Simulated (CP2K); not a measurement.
**BCl2F (dichlorofluoroborane): PM6**

Aim: the vertical ionisation energy of BCl2F (dichlorofluoroborane) at PM6, from 2 runs. 

Program for the calculation: CP2K 2026.2.

12 further runs of the same task are left out: 6 that didn't finish, 6 set aside as unsound or not needed.

### Step 1. Starting point

BCl2F has 4 atoms, charge 0, and is taken as a singlet. As SMILES, `FB(Cl)Cl`. The shape is that of a PBE0-D4/def2-TZVP optimisation.

Bond lengths: F1–B2 1.310 Å, B2–Cl3 1.739 Å, B2–Cl4 1.739 Å. Angles: F1–B2–Cl3 119.3°, F1–B2–Cl4 119.3°, Cl3–B2–Cl4 121.5°.

### Step 2. The energy at PM6

gas.inp reads:

```
&GLOBAL
  PROJECT gas
  RUN_TYPE ENERGY
  PRINT_LEVEL MEDIUM
&END GLOBAL

&FORCE_EVAL
  METHOD QUICKSTEP
  &DFT
    &QS
      METHOD PM6
      EPS_DEFAULT 1.0E-10
      &SE
        &COULOMB
          CUTOFF [angstrom] 50
          RC_RANGE [angstrom] 0
        &END COULOMB
        &EXCHANGE
          CUTOFF [angstrom] 50
          RC_RANGE [angstrom] 0
        &END EXCHANGE
      &END SE
    &END QS
    &POISSON
      PERIODIC NONE
      POISSON_SOLVER ANALYTIC
    &END POISSON
    &SCF
      SCF_GUESS ATOMIC
      EPS_SCF 1.0E-07
      MAX_SCF 80
      ADDED_MOS 4
      &DIAGONALIZATION
        ALGORITHM STANDARD
      &END DIAGONALIZATION
      &MIXING
        METHOD DIRECT_P_MIXING
        ALPHA 0.4
      &END MIXING
    &END SCF
    &PRINT
      &MOMENTS
        PERIODIC F
        REFERENCE COM
        MAX_MOMENT 1
      &END MOMENTS
      &MO ON
        ENERGIES T
        OCCUPATION_NUMBERS T
        NDIGITS 6
        &EACH
          QS_SCF 0
        &END EACH
        ADD_LAST NUMERIC
      &END MO
      &HIRSHFELD OFF
      &END HIRSHFELD
    &END PRINT
  &END DFT
  &SUBSYS
    &CELL
      ABC 13 12 11.4
      PERIODIC NONE
    &END CELL
    &COORD
      F      6.675510     4.981270     5.023695
      B      6.569050     6.065980     5.750845
      Cl     5.011600     6.520370     6.376305
      Cl     7.988400     7.018730     6.068695
    &END COORD
  &END SUBSYS
&END FORCE_EVAL
```

The run is started by

```sh
$ OMP_NUM_THREADS=1 cp2k.psmp -i gas.inp > gas.out 2>&1
```

The program printed:

```text
CP2K| version string:                                       CP2K version 2026.2
[...]
 GLOBAL| Method name                                                        CP2K
[...]
 GLOBAL| Run type                                                         ENERGY
[...]
                             - Atoms:                                          4
[...]
                             - Spherical basis functions:                     26
[...]
 Number of electrons:                                                         24
[...]
     1 P_Mix/Diag. 0.40E+00    0.0     0.53411542       -35.6903274599 -3.57E+01
[...]
    22 DIIS/Diag.  0.49E-07    0.0     0.00000004       -38.1956133493 -6.39E-14
  *** SCF run converged in    22 steps ***
  Core-core repulsion energy [eV]:                           1129.77093425960879
  Core Hamiltonian energy [eV]:                             -1690.50080091388963
  Two-electron integral energy [eV]:                         -957.25125965854818
  Electronic energy [eV]:                                   -2169.12643074316384
  Total energy [eV]:                                        -1039.35549648355527
  Atomic reference energy [eV]:                              1032.73092690783483
  Heat of formation [kcal/mol]:                              -152.76621567028261
[...]
 SE_DIPOLE| Moment [Debye]          0.01437003      -0.14640352      -0.09812813
 SE_DIPOLE| Derivative [a.u.]       0.00000000       0.00000000       0.00000000
 ENERGY| Total FORCE_EVAL ( QS ) energy [hartree]            -38.195613349268655
[...]
```

Run time: 0.22 s. Hardware: 1 thread of Arm Neoverse V2, shared host.

### Step 3. The doublet cation

job.inp reads:

```
&GLOBAL
  PROJECT_NAME job
  RUN_TYPE ENERGY
  PRINT_LEVEL MEDIUM
&END GLOBAL

&FORCE_EVAL
  METHOD Quickstep
  &DFT
    CHARGE 1
    MULTIPLICITY 2
    UNRESTRICTED_KOHN_SHAM T
    &QS
      METHOD PM6
      EPS_DEFAULT 1.0E-10
      &SE
        &COULOMB
          CUTOFF [angstrom] 50
          RC_RANGE [angstrom] 0
        &END COULOMB
        &EXCHANGE
          CUTOFF [angstrom] 50
          RC_RANGE [angstrom] 0
        &END EXCHANGE
      &END SE
    &END QS
    &POISSON
      PERIODIC NONE
      POISSON_SOLVER ANALYTIC
    &END POISSON
    ! self-consistent field
    &SCF
      SCF_GUESS ATOMIC
      EPS_SCF 1.0E-07
      MAX_SCF 80
      ADDED_MOS 4
      &DIAGONALIZATION
        ALGORITHM STANDARD
      &END DIAGONALIZATION
      &MIXING
        METHOD DIRECT_P_MIXING
        ALPHA 0.4
      &END MIXING
    &END SCF
    ! extra output
    &PRINT
      &MOMENTS
        PERIODIC F
        REFERENCE COM
        MAX_MOMENT 1
      &END MOMENTS
      &MO ON
        ENERGIES T
        OCCUPATION_NUMBERS T
        NDIGITS 6
        &EACH
          QS_SCF 0
        &END EACH
        ADD_LAST NUMERIC
      &END MO
      &HIRSHFELD OFF
      &END HIRSHFELD
    &END PRINT
  &END DFT
  &SUBSYS
    &CELL
      ABC [angstrom] 13 12 11.4
      PERIODIC NONE
    &END CELL
    &COORD
      F      6.675510     4.981270     5.023695
      B      6.569050     6.065980     5.750845
      Cl     5.011600     6.520370     6.376305
      Cl     7.988400     7.018730     6.068695
    &END COORD
  &END SUBSYS
&END FORCE_EVAL
```

The run is started by

```sh
$ OMP_NUM_THREADS=1 cp2k.psmp -i job.inp -o job.out
```

The program printed:

```text
CP2K| version string:                                       CP2K version 2026.2
[...]
 GLOBAL| Method name                                                        CP2K
[...]
 GLOBAL| Run type                                                         ENERGY
[...]
                             - Atoms:                                          4
[...]
                             - Spherical basis functions:                     26
[...]
 Number of electrons:                                                         12
[...]
     1 P_Mix/Diag. 0.40E+00    0.0     0.29149274       -36.4645460489 -3.65E+01
[...]
    23 DIIS/Diag.  0.57E-07    0.0     0.00000008       -37.7712123169 -1.35E-13
  *** SCF run converged in    23 steps ***
  Core-core repulsion energy [eV]:                           1129.77093425960879
  Core Hamiltonian energy [eV]:                             -1631.76168331062263
  Two-electron integral energy [eV]:                        -1051.63241606195083
  Electronic energy [eV]:                                   -2157.57789134159793
  Total energy [eV]:                                        -1027.80695708198937
  Atomic reference energy [eV]:                              1032.73092690783483
  Heat of formation [kcal/mol]:                               113.54945068823783
[...]
 SE_DIPOLE| Moment [Debye]          0.17264396      -1.75860470      -1.17890740
 SE_DIPOLE| Derivative [a.u.]       0.00000000       0.00000000       0.00000000
 ENERGY| Total FORCE_EVAL ( QS ) energy [hartree]            -37.771212316875612
[...]
```

Wall time 0.24 s (1 thread of Arm Neoverse V2, shared host).

### Step 4. Summary of results

Level: PM6.

```
                                          quantity            value
                       singlet BCl2F: total energy     -38.19561 Eh
                      singlet BCl2F: dipole moment           0.18 D
                        singlet BCl2F: HOMO energy        -11.65 eV
                        singlet BCl2F: LUMO energy         -1.10 eV
                      singlet BCl2F: HOMO–LUMO gap         10.55 eV
                  singlet BCl2F: heat of formation  -152.8 kcal/mol
                      doublet cation: total energy     -37.77121 Eh
doublet cation: HOMO energy (highest over α and β)        -16.69 eV
 doublet cation: LUMO energy (lowest over α and β)        -11.44 eV
                 doublet cation: heat of formation   113.5 kcal/mol
vertical ionisation energy (to the doublet cation)        11.549 eV
```

What this shows: The vertical ionisation energy comes to 11.55 eV (1114 kJ/mol).
